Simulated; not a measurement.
# LiAuS2 (NaFeO2 type): one cell under locks on the spin, part 3 of 3

Aim: hold or release the moments of LiAuS2 (NaFeO2 type) in several ways at one fixed cell, and compare the energies. Cell and atoms stay fixed. The start comes from a prototype table, not from a measured structure.

DFT LDA+U (U_eff = 2 eV on Au d), plane waves, PAW, no spin–orbit coupling unless a run says so. Earlier steps stand in the parts before.

## Step 4: Ferromagnetic start, free, default search

Contents of input.yaml:

```yaml
crystal:
  lattice:
    - [1.90837258, 1.10179942, 6.9281207]
    - [-1.90837258, 1.10179942, 6.9281207]
    - [0.0, -2.20359885, 6.9281207]
  atoms:
    - { symbol: Li, position: [0.5, 0.5, 0.5] }
    - { symbol: Au, position: [0.0, 0.0, 0.0], spin: 2.0 }
    - { symbol: S, position: [0.2667, 0.2667, 0.2667] }
    - { symbol: S, position: [0.7333, 0.7333, 0.7333] }
basis:
  ecutwfc: 420
  ecutrho_ratio: 4
kpoints:
  mp_grid: { grid: [6, 6, 6] }
hamiltonian:
  xc: lda
  hubbard: { sites: [{ site: 1, l: d, u_eff: 2.0 }] }
scf:
  occupations: { method: gaussian, width: 0.05 }
output:
  forces: true
  stress: true
  eigenvalues: true
  populations: true
  hubbard: { sites: [{ site: 1, l: d }] }
magnetization:
  spin_polarized: true
```

Launch:

```console
$ dft run input.yaml --threads 2 --pin off --max-ram 3072MiB --backend cpu --events-out ev --progress --plain --runs-dir out
```

The log of the run, cut to the lines that bear on the results:

```text
Warning: RAYON_NUM_THREADS=2 ignored (pool sized by the plan → 2); use --threads N
[...]
Li: projections on atomic orbitals take those of the free atom 1s2 2s1, of charge +0.00 (hamiltonian.pseudopotentials.projection_atoms); the dataset's partial waves leave at most 8.9e-11 of an orbital's norm unspanned inside its sphere
Au: projections on atomic orbitals take those of the free atom [Kr 4d10 4f14] 5s2 5p6 5d10 6s1, of charge +0.00 (hamiltonian.pseudopotentials.projection_atoms); the dataset's partial waves leave at most 9.9e-5 of an orbital's norm unspanned inside its sphere
[...]
WARN: the starting moments were not kept: the SCF closed with an absolute magnetisation of 1.7e-4 μB, where they sum to 2 μB in size (1 site). That is at most 0.1 of that sum. Measured as dr2_m measures the in/out step, that magnetisation stands 3.3e-9 eV from none, at or under the [...]
     2      S      6.5313     0.0001
     3      S      6.5313     0.0001
  spilling = 0.007227 (of n_electrons = 34.000000)
--- Occupation matrices: 1 shell (run DFT+U table (all-electron-ortho-atomic); ε = 1.43e-4) ---
  Au1 d_5D: site group D3d (-3m)
  Au1 d_5D up     Tr n = 4.7467  λ = 0.884 0.884 0.992 0.992 0.993  [2× xz 0.32 (Eg 1.00) Eg(1.00) | 2× x2-y2 0.32 (T2g 1.00) Eg(1.00) | z2 1.00 (T2g 1.00) A1g(1.00)]
  Au1 d_5D dn     Tr n = 4.7467  λ = 0.884 0.884 0.992 0.992 0.993  [2× xz 0.32 (Eg 1.00) Eg(1.00) | 2× x2-y2 0.32 (T2g 1.00) Eg(1.00) | z2 1.00 (T2g 1.00) A1g(1.00)]
  Tr n, λ and their labels are of the run-group-symmetrised matrices; stabiliser: 12 of 24 elements of G0×{1,Θ} (closed), max defect 4.3e-15 at τ = 3.0e-5
```

Run time: 6.8 s. Hardware: 2 threads of Intel Xeon Platinum 8488C (Sapphire Rapids), shared host; peak memory 0.52 GiB.

Result: no gap, pressure -9.2 GPa, no moment over 0.05 μB in any sphere, largest force component 0.24 eV/Å, 12 symmetry operations imposed.

How the shells are filled (orbitals counted by the eigenvalues of the occupation matrices):

```
         shell  channel  electrons  over 0.8  0.2 to 0.8  under 0.2
Au 5d (atom 2)       up       4.75         5           0          0
Au 5d (atom 2)     down       4.75         5           0          0
```

## Step 5: Site moments held (series factor 0.6; the input gives the size)

input.yaml: that of step 4 with these lines changed.

```diff
@@ -7,3 +7,3 @@
     - { symbol: Li, position: [0.5, 0.5, 0.5] }
-    - { symbol: Au, position: [0.0, 0.0, 0.0], spin: 2.0 }
+    - { symbol: Au, position: [0.0, 0.0, 0.0], spin: 1.2 }
     - { symbol: S, position: [0.2667, 0.2667, 0.2667] }
@@ -20,2 +20,4 @@
   occupations: { method: gaussian, width: 0.05 }
+  lower_state_search: "off"
+  max_iter: 150
 output:
@@ -28 +30,2 @@
   spin_polarized: true
+  spin_locking: { lock_spins: true }
```

The lock stays on to the end, so the result is a constrained state unless its moments die out.

Launch:

```console
$ dft run input.yaml --threads 2 --pin off --max-ram 3072MiB --backend cpu --events-out ev --progress --plain --runs-dir out
```

The log of the run:

```text
Warning: output.stress: scf.convergence.dr2_threshold = 1e-7 eV (the SCF's general default) is looser than the 4e-10 eV advised for a printed stress (1e-10 eV for each atom of the cell: 4). What an SCF threshold leaves in a stress goes as its square root, and in the free energy as the threshold itself, and one threshold admits the most on a small cell: of the crystals measured, under no hybrid functional and no lock of the moments, on runs that ended without the residual-converged pass, on stresses that held no estimate of that error, the worst erred by over 100 MPa in a component at 1e-7 eV an atom and by under 5 at 1e-10. Set scf.convergence.dr2_threshold to 4e-10 eV or tighter. The threshold is an SCF's pass mark: one that does not reach it within its budget of iterations ends unconverged, or closes short of it on a stop that the run arms, and scf.convergence.dr2_threshold's page says what that costs each kind of run
Warning: output.stress: the lock of the moments that magnetization.spin_locking holds to the close lets an SCF meet its threshold on dr2 anywhere within the lock's freeze window, and the stress can move with the moments there: no threshold on dr2 bounds that. The window is the square root of the freeze energy over magnetization.spin_locking.lambda. Set magnetization.spin_locking.freeze_energy_tol to 1e-7 of magnetization.spin_locking.lambda or tighter (1e-7 eV at magnetization.spin_locking.lambda's default), and hold the SCF's own gates tight with it: the threshold on dr2 and, on a non-collinear run, whose gate on the magnetisation can be let go, scf.convergence.magnetization_residual_energy_tol, under 2e-7 eV over the cell's volume in cubic angstroms (a run under these bars is not thereby shown to hold its stress)
Warning: RAYON_NUM_THREADS=2 ignored (pool sized by the plan → 2); use --threads N
basis.fft_grid_basis auto: the FFT boxes are laid along the combinations [[1, 0, -1], [0, 1, -1], [0, 0, 1]] of the cell's own vectors, 3.817, 3.817 and 7.270 Å long. The dense box has 27×27×50 points. Along the cell's own vectors, as sized, it would have 50×50×50, 3.43 times as many. Of the 12 symmetry operations that the crystal satisfies within crystal.symmetry.tolerance (time reversal apart; of a slab, those that keep its plane) the dense box along the cell's own vectors carries 12, and the one as laid loses 8 of those. basis.fft_grid_basis: typed keeps the cell's own vectors: state it where this run's energies or levels are differenced outside the engine with another run's, or held beside a run that keeps those vectors.
Li: projections on atomic orbitals take those of the free atom 1s2 2s1, of charge +0.00 (hamiltonian.pseudopotentials.projection_atoms); the dataset's partial waves leave at most 8.9e-11 of an orbital's norm unspanned inside its sphere
Au: projections on atomic orbitals take those of the free atom [Kr 4d10 4f14] 5s2 5p6 5d10 6s1, of charge +0.00 (hamiltonian.pseudopotentials.projection_atoms); the dataset's partial waves leave at most 9.9e-5 of an orbital's norm unspanned inside its sphere
S: projections on atomic orbitals take those of the free atom [Ne] 3s2 3p4, of charge +0.00 (hamiltonian.pseudopotentials.projection_atoms); the dataset's partial waves leave at most 1.6e-7 of an orbital's norm unspanned inside its sphere
[... 8 set-up lines as earlier in the session ...]
Crystal: 4 atoms, lattice volume = 87.404 Å³
Basis set: ecut = 420 eV, 1697 PW (Γ), FFT grids on a1−a3, a2−a3, a3
Bands: 22, of which v1, the nominal top of the filled ones, is band 17 counted from 1 (16 counted from 0)
Symmetry: 12 space group operations
Space group: R-3m (ITA 166), of the structure as read, at distance tolerance 4.4e-5 Å
Magnetic group: BNS 166.97 (UNI 1327), of the structure as read, at distance tolerance 4.4e-5 Å
k-points: 32 of 216
[... 10 set-up lines as earlier in the session ...]
Starting moments: Σ|m| = 1.2 μB on 1 of 4 sites
[... 2 set-up lines as earlier in the session ...]
SCF iter   1: F=-14803.088190 eV  HF=-14805.958566 eV  |F-HF|=2.87e0  |Δ(HF+E_count)|=         —  Δρ=3.73e-2 (↑3.73e-2 ↓1.96e-2)  dr2=3.40e0  dr2_m=3.34e-1  M=0.845 μB ∫|m|=0.859 μB  β_m=0.30  ethr=3.10e-3  ⟨swp⟩=5.7  Hψ=6081  notcnv=0
preconditioner: auto → Kerker (q_TF=auto, 2.331 Å⁻¹)  [metal: Δε(μ)=0.019 eV  Ē_g=8.494 eV  σ=0.050 eV  W_gap=0.21  n_scr=22 (ndim 8)  ℏωp=19.5 eV  f_vac=0.000  D(μ)=3.63/eV (n_scr^D=30)]
spin=Collinear: Kerker preconditioning applied to the charge; magnetization (m = ρ↑ − ρ↓) channel mixes plain (no charge-response kernel on spin).
SCF iter   2: F=-14804.457969 eV  HF=-14805.555088 eV  |F-HF|=1.10e0  |Δ(HF+E_count)|=   4.03e-1  Δρ=2.12e-2 (↑2.12e-2 ↓1.51e-2)  dr2=1.33e0  dr2_m=1.34e-1  M=1.008 μB ∫|m|=1.034 μB  β_m=0.51  ethr=3.10e-3  ⟨swp⟩=2.3  Hψ=2386  notcnv=0  defer=22
SCF iter   3: F=-14805.355540 eV  HF=-14805.478629 eV  |F-HF|=1.23e-1  |Δ(HF+E_count)|=   7.65e-2  Δρ=5.71e-3 (↑4.60e-3 ↓5.71e-3)  dr2=1.55e-1  dr2_m=1.04e-2  M=1.319 μB ∫|m|=1.366 μB  β_m=0.67  ethr=3.10e-3  ⟨swp⟩=2.3  Hψ=2074  notcnv=0  defer=23
SCF iter   4: F=-14805.461864 eV  HF=-14805.469066 eV  |F-HF|=7.20e-3  |Δ(HF+E_count)|=   9.56e-3  Δρ=2.41e-3 (↑2.41e-3 ↓2.22e-3)  dr2=1.38e-2  dr2_m=2.60e-3  M=1.521 μB ∫|m|=1.572 μB  β_m=0.84  ethr=4.56e-4  ⟨swp⟩=2.6  Hψ=2266  notcnv=0  defer=36
SCF iter   5: F=-14805.467027 eV  HF=-14805.467221 eV  |F-HF|=1.94e-4  |Δ(HF+E_count)|=   1.84e-3  Δρ=1.84e-3 (↑1.84e-3 ↓1.79e-3)  dr2=2.51e-3  dr2_m=2.38e-3  M=1.682 μB ∫|m|=1.732 μB  β_m=0.82  ethr=4.06e-5  ⟨swp⟩=2.0  Hψ=2048  notcnv=0  defer=36
SCF iter   6: F=-14805.432293 eV  HF=-14805.432279 eV  |F-HF|=1.36e-5  |Δ(HF+E_count)|=   3.49e-2  Δρ=4.19e-4 (↑4.19e-4 ↓2.84e-4)  dr2=1.85e-4  dr2_m=5.41e-5  M=1.723 μB ∫|m|=1.774 μB  β_m=0.91  ethr=7.38e-6  ⟨swp⟩=2.0  Hψ=2063  notcnv=0  defer=36
SCF iter   7: F=-14805.433685 eV  HF=-14805.433693 eV  |F-HF|=8.17e-6  |Δ(HF+E_count)|=   1.41e-3  Δρ=1.18e-4 (↑1.16e-4 ↓1.18e-4)  dr2=2.51e-5  dr2_m=5.55e-6  M=1.742 μB ∫|m|=1.794 μB  β_m=0.95  ethr=5.45e-7  ⟨swp⟩=2.3  Hψ=2316  notcnv=0  defer=36
SCF iter   8: F=-14805.432455 eV  HF=-14805.432457 eV  |F-HF|=2.29e-6  |Δ(HF+E_count)|=   1.24e-3  Δρ=4.56e-5 (↑1.83e-5 ↓4.56e-5)  dr2=3.42e-6  dr2_m=4.68e-7  M=1.744 μB ∫|m|=1.796 μB  β_m=0.98  ethr=7.39e-8  ⟨swp⟩=2.1  Hψ=1967  notcnv=0  defer=36
SCF iter   9: F=-14805.432858 eV  HF=-14805.432858 eV  |F-HF|=9.23e-8  |Δ(HF+E_count)|=   4.01e-4  Δρ=6.36e-6 (↑6.36e-6 ↓3.51e-6)  dr2=1.63e-7  dr2_m=5.52e-9  M=1.745 μB ∫|m|=1.797 μB  β_m=0.99  ethr=1.00e-8  ⟨swp⟩=1.5  Hψ=1603  notcnv=0  defer=36
SCF iter  10: F=-14805.432822 eV  HF=-14805.432822 eV  |F-HF|=2.34e-9  |Δ(HF+E_count)|=   3.63e-5  Δρ=2.36e-6 (↑2.36e-6 ↓1.53e-6)  dr2=1.46e-8  dr2_m=1.30e-9  M=1.744 μB ∫|m|=1.797 μB  ethr=2.94e-10  ⟨swp⟩=7.2  Hψ=5342  notcnv=0
Constraint outer step 1 at iter 10: max|Δm| = 5.10e-1 μB  λ_eff = 1.000 eV/μB²  [c0 t0: gradient δμ = -1.021e0 eV/μB]
[... 8 lines left out ...]
Constraint outer step 2 at iter 17: max|Δm| = 3.20e-1 μB  λ_eff = 1.000 eV/μB²  [c0 t0: secant δμ = -1.712e0 eV/μB]
[... 4 lines left out ...]
SCF iter  21: F=-14804.520453 eV  HF=-14804.520626 eV  |F-HF|=1.72e-4  |Δ(HF+E_count)|=   1.26e-1  Δρ=2.42e-4 (↑1.75e-4 ↓2.42e-4)  dr2=2.34e-4  dr2_m=1.89e-5  M=2.000 μB ∫|m|=2.133 μB  β_m=0.92  ethr=1.56e-4  ⟨swp⟩=2.5  Hψ=2514  notcnv=0  defer=54
SCF iter  22: F=-14804.531462 eV  HF=-14804.531520 eV  |F-HF|=5.80e-5  |Δ(HF+E_count)|=   1.09e-2  Δρ=6.02e-5 (↑5.07e-5 ↓6.02e-5)  dr2=7.30e-5  dr2_m=2.19e-7  M=2.000 μB ∫|m|=2.133 μB  ethr=6.89e-7  ⟨swp⟩=2.0  Hψ=2019  notcnv=0  defer=53
Constraint outer step 3 at iter 22: max|Δm| = 2.32e-2 μB  λ_eff = 1.000 eV/μB²  [c0 t0: secant δμ = -1.339e-1 eV/μB]
Mixer restart at iter 22: flushing history
SCF iter  23: F=-14804.531544 eV  HF=-14804.533982 eV  |F-HF|=2.44e-3  |Δ(HF+E_count)|=         —  Δρ=1.73e-3 (↑4.72e-4 ↓1.73e-3)  dr2=3.29e-3  dr2_m=9.46e-4  M=2.000 μB ∫|m|=2.142 μB  β_m=0.92  ethr=2.15e-7  ⟨swp⟩=3.0  Hψ=3042  notcnv=0  defer=53
SCF iter  24: F=-14804.436230 eV  HF=-14804.437555 eV  |F-HF|=1.33e-3  |Δ(HF+E_count)|=   9.64e-2  Δρ=1.20e-3 (↑2.34e-4 ↓1.20e-3)  dr2=1.78e-3  dr2_m=2.90e-4  M=2.000 μB ∫|m|=2.135 μB  β_m=0.73  ethr=9.69e-6  ⟨swp⟩=2.0  Hψ=2395  notcnv=0  defer=53
SCF iter  25: F=-14804.469268 eV  HF=-14804.469321 eV  |F-HF|=5.25e-5  |Δ(HF+E_count)|=   3.18e-2  Δρ=5.16e-5 (↑5.05e-5 ↓5.16e-5)  dr2=6.47e-5  dr2_m=1.52e-7  M=2.000 μB ∫|m|=2.138 μB  β_m=0.82  ethr=5.23e-6  ⟨swp⟩=2.1  Hψ=2320  notcnv=0  defer=53
SCF iter  26: F=-14804.469260 eV  HF=-14804.469273 eV  |F-HF|=1.36e-5  |Δ(HF+E_count)|=   4.74e-5  Δρ=3.14e-5 (↑2.62e-5 ↓3.14e-5)  dr2=1.81e-5  dr2_m=3.89e-8  M=2.000 μB ∫|m|=2.137 μB  β_m=0.91  ethr=1.90e-7  ⟨swp⟩=1.0  Hψ=1380  notcnv=0  defer=53
SCF iter  27: F=-14804.470058 eV  HF=-14804.470059 eV  |F-HF|=1.19e-6  |Δ(HF+E_count)|=   7.86e-4  Δρ=1.84e-5 (↑1.07e-5 ↓1.84e-5)  dr2=1.73e-6  dr2_m=2.71e-8  M=2.000 μB ∫|m|=2.138 μB  β_m=0.95  ethr=5.31e-8  ⟨swp⟩=2.3  Hψ=1826  notcnv=0  defer=53
SCF iter  28: F=-14804.469924 eV  HF=-14804.469924 eV  |F-HF|=8.69e-9  |Δ(HF+E_count)|=   1.35e-4  Δρ=3.37e-6 (↑3.37e-6 ↓3.19e-6)  dr2=6.08e-8  dr2_m=2.57e-10  M=2.000 μB ∫|m|=2.138 μB  β_m=0.98  ethr=2.94e-10  ⟨swp⟩=6.0  Hψ=6593  notcnv=0
SCF iter  29: F=-14804.469918 eV  HF=-14804.469918 eV  |F-HF|=2.98e-9  |Δ(HF+E_count)|=   5.60e-6  Δρ=1.51e-6 (↑1.08e-6 ↓1.51e-6)  dr2=8.73e-9  dr2_m=1.20e-10  M=2.000 μB ∫|m|=2.138 μB  ethr=1.79e-10  ⟨swp⟩=1.5  Hψ=4017  notcnv=0
SCF 1 converged in 29 iterations: F = -14804.469918 eV  dr2 = 8.73e-9
this state was not tested for a lower state beside it, because a magnetisation constraint still acts at the end of the SCF (magnetization_constraint; see scf.lower_state_search)
SCF converged after 29 iterations
Magnetization: 2.0000 μB (18.0000 up, 16.0000 down)
Absolute magnetization: 2.1369 μB (∫|ρ↑−ρ↓|, with the PAW one-centre terms)
Spin contamination: 0.0686 ħ² per cell (⟨S²⟩ above its minimum at these occupations)
Per-site moments (μB) at R_I (Å): [(0.03997998325676761, 1.2497201575801233), (1.1985980811263164, 1.073600703691862), (0.29591278659535836, 1.073600703691862), (0.29591278659535813, 1.073600703691862)]
--- Magnetisation constraints (ε_frz = 1.0e-4 eV) ---
  site  kind      target   achieved (μB)  |Δ|max (μB)  g (eV/μB)  λ_eff  esc  ok   flags
  1     per_site  +1.2000  +1.1986        1.40e-3      -2.87e0    1.000  0    yes
Free energy (F): -14804.469918 eV
Harris-Foulkes:  -14804.469918 eV  (|F-HF|=2.98e-9)
Internal energy: -14804.469918 eV  (E = F + TS)
E sigma→0 (E₀):  -14804.469918 eV
Fermi energy:    6.246879 eV
--- Per-component energies (eV) ---
  E_band       = -580.708082
  E_kinetic    = 830.054185
  E_local      = -4367.928997  (includes V_loc(G=0)·N_el)
  E_nonlocal   = 105.757456
  E_hartree    = 1854.234470
  E_xc         = -425.805156
  E_vxc        = -459.108554  (∫ρ·V_xc dr)
  E_hubbard    = 0.556128  (on-site DFT+U / exact-exchange correction)
  E_vhub       = -8.017360  (the Hubbard potential's part of the band-sum identity)
  E_paw        = -10577.354692  (= ΣΔE_a)
  E_vpaw       = -386.490874  (= ΣTr[D̂ρ^β])
  E_aug_tail   = 0.001307  (compensation charges beyond the density's cutoff)
  E_constr_dc  = -3.439268  (∫m·b dr)
  E_ewald      = -2224.813754
  E_core_change = 0.829113  (= ΣΔE_core)
  E_smearing   = -0.000000  (= −TS)
  E_closure    = 0.000022  (closes the sum)
  E_penalty    = 0.003999  (constraint; not in F)
  Σ components = -14804.469918   (vs F -14804.469918, Δ=0.00e0)
--- Forces (eV/Å), atoms counted from 1 ---
  atom   1  Li    -0.00000000     0.00000000     0.00000000
  atom   2  Au     0.00000000     0.00000000     0.00000000
  atom   3  S      0.00000000    -0.00000000     0.17607456
  atom   4  S     -0.00000000     0.00000000    -0.17607456
  max |Σ_I F_I| component: 4.63e-18 eV/Å
--- Stress (GPa, compression-positive) ---
       -7.892537      -0.000000       0.000000
       -0.000000      -7.892537       0.000000
        0.000000       0.000000     -10.061440
  P = ⅓ Tr σ = -8.6155 GPa (-86.155 kbar)
--- Band table (eV; the first three rows and the last of 64) ---
  k-point 0 ↑: bands = ["-103.9854", "-55.2540", "-55.2540", "-55.2485", "-39.8370", "-7.4323", "-6.0085", "-3.2378", "-3.2378", "-2.6924", "-2.3563", "-2.3563", "1.4265", "4.6192", "4.9637", "4.9637", "6.0484", "6.0484", "7.1374", "9.9047", "11.5474", "12.2659"]
  k-point 1 ↑: bands = ["-103.9854", "-55.2548", "-55.2542", "-55.2484", "-39.8368", "-7.1872", "-6.1729", "-3.1743", "-2.9217", "-2.5928", "-2.3871", "-2.3299", "1.3608", "3.7819", "4.6771", "4.7811", "4.9343", "5.9011", "8.3379", "10.1883", "11.1477", "12.8118"]
  k-point 2 ↑: bands = ["-103.9853", "-55.2565", "-55.2547", "-55.2482", "-39.8364", "-6.7354", "-6.2859", "-3.0934", "-2.7079", "-2.3630", "-2.2008", "-2.0896", "0.8833", "2.6233", "3.6508", "4.0145", "4.9879", "5.7899", "8.3781", "10.1417", "11.4271", "11.7232"]
  k-point 31 ↓: bands = ["-97.5511", "-48.7646", "-48.7646", "-48.7568", "-39.8194", "-6.7847", "-5.6707", "1.1582", "1.8355", "1.8355", "3.1874", "3.1874", "3.9009", "4.2545", "5.4240", "5.4240", "7.8000", "7.8000", "9.8136", "10.3433", "11.0491", "13.7527"]
Occupation matrices written to <dir>
--- Löwdin populations: 4 sites ---
  site symbol       q [e]    m [muB]
     0     Li      2.3645     0.0303
     1     Au     17.9949     0.9250
     2      S      6.6765     0.4887
     3      S      6.6765     0.4887
  spilling = 0.008456 (of n_electrons = 34.000000)
--- Occupation matrices: 1 shell (run DFT+U table (all-electron-ortho-atomic); ε = 1.46e-3) ---
  Au1 d_5D: site group D3d (-3m)
  Au1 d_5D up     Tr n = 4.9726  λ = 0.993 0.993 0.996 0.996 0.996  [2× xz 0.27 (Eg 0.98) Eg(1.00) | 3× z2 0.33 (T2g 0.99) Eg(0.67)]
  Au1 d_5D dn     Tr n = 4.1571  λ = 0.604 0.604 0.983 0.983 0.983  [2× xz 0.33 (Eg 1.00) Eg(1.00) | 3× z2 0.33 (T2g 1.00) Eg(0.67)]
  Tr n, λ and their labels are of the run-group-symmetrised matrices; stabiliser: 12 of 24 elements of G0×{1,Θ} (closed), max defect 4.3e-15 at τ = 3.1e-4
```

Wall time 10 s (2 threads of Intel Xeon Platinum 8488C (Sapphire Rapids), shared host); peak memory 0.52 GiB.

End state: a gap on the mesh of 0.37 eV, pressure -8.6 GPa, moments in spheres Au 1.20; S 0.30 μB, largest force component 0.18 eV/Å, 12 symmetry operations imposed.

The shells' filling, with natural orbitals sorted by occupation:

```
         shell  channel  electrons  over 0.8  0.2 to 0.8  under 0.2
Au 5d (atom 2)       up       4.97         5           0          0
Au 5d (atom 2)     down       4.16         3           2          0
```

## Step 6: Total moment locked, 1.00 μB per cell

input.yaml: that of step 5 with these lines changed.

```diff
@@ -7,3 +7,3 @@
     - { symbol: Li, position: [0.5, 0.5, 0.5] }
-    - { symbol: Au, position: [0.0, 0.0, 0.0], spin: 1.2 }
+    - { symbol: Au, position: [0.0, 0.0, 0.0], spin: 1.0 }
     - { symbol: S, position: [0.2667, 0.2667, 0.2667] }
@@ -30,2 +30,3 @@
   spin_polarized: true
-  spin_locking: { lock_spins: true }
+  initial_magnetization: 1.0
+  spin_locking: { lock_magnetization: hard }
```

The lock stays on to the end, so the result is a constrained state unless its moments die out.

Launch:

```console
$ dft run input.yaml --threads 2 --pin off --max-ram 3072MiB --backend cpu --events-out ev --progress --plain --runs-dir out
```

The log of the run, cut to the lines that bear on the results:

```text
Warning: output.stress: scf.convergence.dr2_threshold = 1e-7 eV (the SCF's general default) is looser than the 4e-10 eV advised for a printed stress (1e-10 eV for each atom of the cell: 4). What an SCF threshold leaves in a stress goes as its square root, and in the free energy as the [...]
Warning: RAYON_NUM_THREADS=2 ignored (pool sized by the plan → 2); use --threads N
[...]
Li: projections on atomic orbitals take those of the free atom 1s2 2s1, of charge +0.00 (hamiltonian.pseudopotentials.projection_atoms); the dataset's partial waves leave at most 8.9e-11 of an orbital's norm unspanned inside its sphere
[...]
     1     Au     18.2756     0.2244
     2      S      6.5389     0.3700
     3      S      6.5389     0.3700
  spilling = 0.007133 (of n_electrons = 34.000000)
--- Occupation matrices: 1 shell (run DFT+U table (all-electron-ortho-atomic); ε = 1.09e-3) ---
  Au1 d_5D: site group D3d (-3m)
  Au1 d_5D up     Tr n = 4.8616  λ = 0.940 0.940 0.993 0.993 0.995  [2× xz 0.31 (Eg 1.00) Eg(1.00) | 2× x2-y2 0.31 (T2g 1.00) Eg(1.00) | z2 1.00 (T2g 1.00) A1g(1.00)]
  Au1 d_5D dn     Tr n = 4.6267  λ = 0.827 0.827 0.991 0.991 0.991  [2× xz 0.33 (Eg 1.00) Eg(1.00) | 3× z2 0.33 (T2g 1.00) Eg(0.67)]
  Tr n, λ and their labels are of the run-group-symmetrised matrices; stabiliser: 12 of 24 elements of G0×{1,Θ} (closed), max defect 4.3e-15 at τ = 2.3e-4
```

Run time: 5 s. Hardware: 2 threads of Intel Xeon Platinum 8488C (Sapphire Rapids), shared host; peak memory 0.52 GiB.

Result: no gap, pressure -8.7 GPa, moments in spheres Au 0.26; S 0.25 μB, largest force component 0.30 eV/Å, 12 symmetry operations imposed.

How the shells are filled (orbitals counted by the eigenvalues of the occupation matrices):

```
         shell  channel  electrons  over 0.8  0.2 to 0.8  under 0.2
Au 5d (atom 2)       up       4.86         5           0          0
Au 5d (atom 2)     down       4.63         5           0          0
```

## Step 7: All runs side by side

The summary covers parts 1 to 3.

Energies count from the lowest free state and have the smearing extrapolated to zero; for held moments they are taken at the target, with the constraint's term.

| start | energy (meV/atom) | gap (eV) | pressure (GPa) | largest moment (μB) | SCF cycles | time |
| --- | --- | --- | --- | --- | --- | --- |
| ferromagnetic start, free, natural orbitals of the symmetric run filled by rank | 0.0 | metal | -9.2 | 0.00 | 26 | 21 s |
| ferromagnetic start, free, symmetry kept, no search | 0.0 | metal | -9.2 | 0.00 | 18 | 7 s |
| ferromagnetic start, free, default search | 0.0 | metal | -9.2 | 0.00 | 18 | 6.8 s |
| total moment locked, 1.00 μB per cell [held] | 12.4 | metal | -8.7 | 0.26 | 10 | 5 s |
| site moments held (series factor 0.6; the input gives the size) [held] | 322.5 | 0.37 | -8.6 | 1.20 | 29 | 10 s |

The 3 free runs end within about 1 meV/atom of each other. The run with the program's default settings reaches the lowest one found. The cheapest of the held states in this table, «total moment locked, 1.00 μB per cell», lies +12 meV/atom from the lowest free state; part of that can come from another filling of the orbitals. The lowest state found need not be the ground state, and the geometry wasn't relaxed for any of them. Spin–orbit coupling is left out.
